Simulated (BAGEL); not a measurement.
# C2H6BN (B(NCMe)H3) at RI-MP2/6-31G(d) (density fitting with qzvpp-jkfit, spherical functions)

What is the energy change on altering one bond length of C2H6BN (B(NCMe)H3) at RI-MP2/6-31G* (density fitting with qzvpp-jkfit, spherical functions)? 

Program for the calculation: BAGEL 1.2.2.

2 further runs of the same task are left out: 2 set aside as unsound or not needed. Runs told in other sessions of the task aren't counted.

## 1. The structure to begin with

The species is C2H6BN (10 atoms), meant as a singlet with charge 0. SMILES: `[H]B([H])([H])<-N#CC`. The coordinates come from a GFN2-xTB relaxation.

Bond lengths: B1–N2 1.465 Å, N2–C3 1.150 Å, C3–C4 1.433 Å, C4–H5 1.090 Å, C4–H6 1.090 Å, C4–H7 1.090 Å, B1–H8 1.193 Å, B1–H9 1.193 Å, B1–H10 1.193 Å. Some angles: B1–N2–C3 179.8°, N2–C3–C4 179.9°, N2–B1–H8 105.7°, N2–B1–H9 105.7°, N2–B1–H10 105.7°, C3–C4–H5 109.8°, C3–C4–H6 109.8°, C3–C4–H7 109.8°, H8–B1–H9 113.0°, H8–B1–H10 113.0°.

## 2. A single-point energy at RI-MP2/6-31G(d) (density fitting with qzvpp-jkfit, spherical functions)

calc.json

```json
{ "bagel" : [

{
  "title" : "molecule",
  "basis" : "6-31gs.json",
  "df_basis" : "qzvpp-jkfit",
  "angstrom" : true,
  "geometry" : [
    { "atom" : "B", "xyz" : [    0.000530,    0.005460,   -2.041160 ] },
    { "atom" : "N", "xyz" : [   -0.001640,    0.001890,   -0.576530 ] },
    { "atom" : "C", "xyz" : [   -0.000460,   -0.002010,    0.573550 ] },
    { "atom" : "C", "xyz" : [   -0.000390,   -0.005320,    2.006910 ] },
    { "atom" : "H", "xyz" : [   -1.025580,   -0.038640,    2.376640 ] },
    { "atom" : "H", "xyz" : [    0.484200,    0.897890,    2.378760 ] },
    { "atom" : "H", "xyz" : [    0.540280,   -0.877830,    2.374590 ] },
    { "atom" : "H", "xyz" : [    1.149340,    0.007890,   -2.362200 ] },
    { "atom" : "H", "xyz" : [   -0.574550,    0.999730,   -2.363090 ] },
    { "atom" : "H", "xyz" : [   -0.571740,   -0.989050,   -2.367470 ] }
  ]
},
{ "title" : "hf" },
{ "title" : "mp2", "ncore" : 4 }

]}
```

The basis set 6-31G* is read from a file made from the Basis Set Exchange's data (not shown).

Started as:

```bash
BAGEL_NUM_THREADS=1 BAGEL calc.json > calc.out
```

What it wrote:

```text
* using 1 threads per process

  ===============================================================
  ===============================================================

  *** Geometry ***

  { "atom" : "B", "xyz" : [      0.001002,      0.010318,     -3.857233 ] },
  { "atom" : "N", "xyz" : [     -0.003099,      0.003572,     -1.089484 ] },
  { "atom" : "C", "xyz" : [     -0.000869,     -0.003798,      1.083852 ] },
  { "atom" : "C", "xyz" : [     -0.000737,     -0.010053,      3.792510 ] },
  { "atom" : "H", "xyz" : [     -1.938065,     -0.073019,      4.491199 ] },
  { "atom" : "H", "xyz" : [      0.915005,      1.696766,      4.495205 ] },
  { "atom" : "H", "xyz" : [      1.020981,     -1.658858,      4.487325 ] },
  { "atom" : "H", "xyz" : [      2.171938,      0.014910,     -4.463911 ] },
  { "atom" : "H", "xyz" : [     -1.085742,      1.889216,     -4.465593 ] },
  { "atom" : "H", "xyz" : [     -1.080432,     -1.869034,     -4.473870 ] },

  Number of auxiliary basis functions:      410

  Since a DF basis is specified, we compute 2- and 3-index integrals:
    o Being stored without compression. Storage requirement is 0.015 GB

  Number of basis functions:       68
  Number of electrons      :       30

    * METHOD: MOLECULE                             0.37

  *** RHF ***

  === Nuclear Repulsion ===
   102.1505698297

      * DIIS with orbital gradients will be used.

  === RHF iteration (6-31gs.json) ===
      0       -158.12147589          0.02378472           0.08
      1       -158.20845795          0.02145450           0.07
      2       -158.31748564          0.00246830           0.07
      3       -158.32014775          0.00054240           0.07
      4       -158.32027897          0.00012172           0.07
      5       -158.32028780          0.00003620           0.06
      6       -158.32028831          0.00000947           0.06
      7       -158.32028836          0.00000137           0.06
      8       -158.32028836          0.00000075           0.06
      9       -158.32028836          0.00000014           0.07
     10       -158.32028836          0.00000004           0.07
     11       -158.32028836          0.00000001           0.06
     12       -158.32028836          0.00000000           0.06
    * SCF iteration converged.

    * Permanent dipole moment:
           (    0.000939,     0.008452,    -3.165600) a.u.

    * METHOD: HF                                   1.15

  *** RHF ***

  === Nuclear Repulsion ===
   102.1505698297

      * DIIS with orbital gradients will be used.

  === RHF iteration (6-31gs.json) ===
      0       -158.32028836          0.00000000           0.06
    * SCF iteration converged.

    * Permanent dipole moment:
           (    0.000939,     0.008452,    -3.165600) a.u.

  === DF-MP2 calculation ===

    * freezing 4 orbitals
    * 3-index integral transformation done
    * assembly done

      MP2 correlation energy:   -0.5020673939      0.05

      MP2 total energy:       -158.8223557506

    * METHOD: MP2                                  0.21

  ===============================================================
```

Run time: 2.2 s. Hardware: 1 thread of AMD EPYC, shared host; peak memory 0.084 GiB.

## 3. The distorted shape, same level

calc.json

```json
{ "bagel": [

{
  "title": "molecule",
  "basis": "6-31gs.json",
  "df_basis": "qzvpp-jkfit",
  "angstrom": true,
  "geometry": [
    { "atom": "B", "xyz": [    0.000446,    0.009432,   -3.761192 ] },
    { "atom": "N", "xyz": [   -0.001724,    0.005862,   -2.296562 ] },
    { "atom": "C", "xyz": [   -0.000544,    0.001962,   -1.146482 ] },
    { "atom": "C", "xyz": [   -0.000390,   -0.005320,    2.006910 ] },
    { "atom": "H", "xyz": [   -1.025580,   -0.038640,    2.376640 ] },
    { "atom": "H", "xyz": [    0.484200,    0.897890,    2.378760 ] },
    { "atom": "H", "xyz": [    0.540280,   -0.877830,    2.374590 ] },
    { "atom": "H", "xyz": [    1.149256,    0.011862,   -4.082232 ] },
    { "atom": "H", "xyz": [   -0.574634,    1.003702,   -4.083122 ] },
    { "atom": "H", "xyz": [   -0.571824,   -0.985078,   -4.087502 ] }
  ]
},
{
  "title": "hf"
},
{
  "title": "mp2",
  "ncore": 4
}

]}
```

The basis set 6-31G* is read from a file made from the Basis Set Exchange's data (not shown).

Started as:

```bash
BAGEL_NUM_THREADS=1 BAGEL calc.json > calc.out
```

What it wrote:

```text
* using 1 threads per process

  ===============================================================
  ===============================================================

  *** Geometry ***

  { "atom" : "B", "xyz" : [      0.000843,      0.017824,     -7.107623 ] },
  { "atom" : "N", "xyz" : [     -0.003258,      0.011078,     -4.339873 ] },
  { "atom" : "C", "xyz" : [     -0.001028,      0.003708,     -2.166537 ] },
  { "atom" : "C", "xyz" : [     -0.000737,     -0.010053,      3.792510 ] },
  { "atom" : "H", "xyz" : [     -1.938065,     -0.073019,      4.491199 ] },
  { "atom" : "H", "xyz" : [      0.915005,      1.696766,      4.495205 ] },
  { "atom" : "H", "xyz" : [      1.020981,     -1.658858,      4.487325 ] },
  { "atom" : "H", "xyz" : [      2.171779,      0.022416,     -7.714300 ] },
  { "atom" : "H", "xyz" : [     -1.085901,      1.896722,     -7.715982 ] },
  { "atom" : "H", "xyz" : [     -1.080591,     -1.861528,     -7.724259 ] },

  Number of auxiliary basis functions:      410

  Since a DF basis is specified, we compute 2- and 3-index integrals:
    o Being stored without compression. Storage requirement is 0.015 GB

  Number of basis functions:       68
  Number of electrons      :       30

    * METHOD: MOLECULE                             0.37

  *** RHF ***

  === Nuclear Repulsion ===
    85.7802667463

      * DIIS with orbital gradients will be used.

  === RHF iteration (6-31gs.json) ===
      0       -157.85441017          0.02428087           0.08
      1       -157.09550975          0.03965386           0.07
      2       -158.01959590          0.01013146           0.06
      3       -158.06225172          0.00567764           0.06
      4       -158.07890616          0.00189081           0.08
      5       -158.08266906          0.00063290           0.06
      6       -158.08303073          0.00025489           0.06
      7       -158.08310470          0.00007359           0.06
      8       -158.08311051          0.00001641           0.06
      9       -158.08311074          0.00000850           0.06
     10       -158.08311079          0.00000509           0.06
     11       -158.08311082          0.00000222           0.06
     12       -158.08311083          0.00000077           0.06
     13       -158.08311083          0.00000017           0.06
     14       -158.08311083          0.00000005           0.07
     15       -158.08311083          0.00000002           0.07
     16       -158.08311083          0.00000000           0.07
    * SCF iteration converged.

    * Permanent dipole moment:
           (    0.000997,     0.017511,    -7.058972) a.u.

    * METHOD: HF                                   1.42

  *** RHF ***

  === Nuclear Repulsion ===
    85.7802667463

      * DIIS with orbital gradients will be used.

  === RHF iteration (6-31gs.json) ===
      0       -158.08311083          0.00000000           0.06
    * SCF iteration converged.

    * Permanent dipole moment:
           (    0.000997,     0.017511,    -7.058971) a.u.

  === DF-MP2 calculation ===

    * freezing 4 orbitals
    * 3-index integral transformation done
    * assembly done

      MP2 correlation energy:   -0.4914459766      0.06

      MP2 total energy:       -158.5745568032

    * METHOD: MP2                                  0.22

  ===============================================================
```

Run time: 2.5 s. Hardware: 1 thread of AMD EPYC, shared host; peak memory 0.085 GiB.

## 4. What came out

At RI-MP2/6-31G* (density fitting with qzvpp-jkfit, spherical functions), 4 core orbitals frozen:

| quantity | value |
| --- | --- |
| first shape: total energy | -158.82236 Eh |
| first shape: correlation energy (4 core orbitals frozen) | -502.1 mEh |
| distorted shape: total energy | -158.57456 Eh |
| distorted shape: correlation energy (4 core orbitals frozen) | -491.4 mEh |
| energy change with the C3–C4 bond stretched from 1.433 to 3.153 Å | 6.743 eV |

What this shows: With the C3–C4 bond stretched from 1.433 to 3.153 Å the energy rises by 6.74 eV (155 kcal/mol). The first shape isn't relaxed at this level, so the change isn't measured from a minimum. A restricted reference can't describe the breaking bond well at this length.
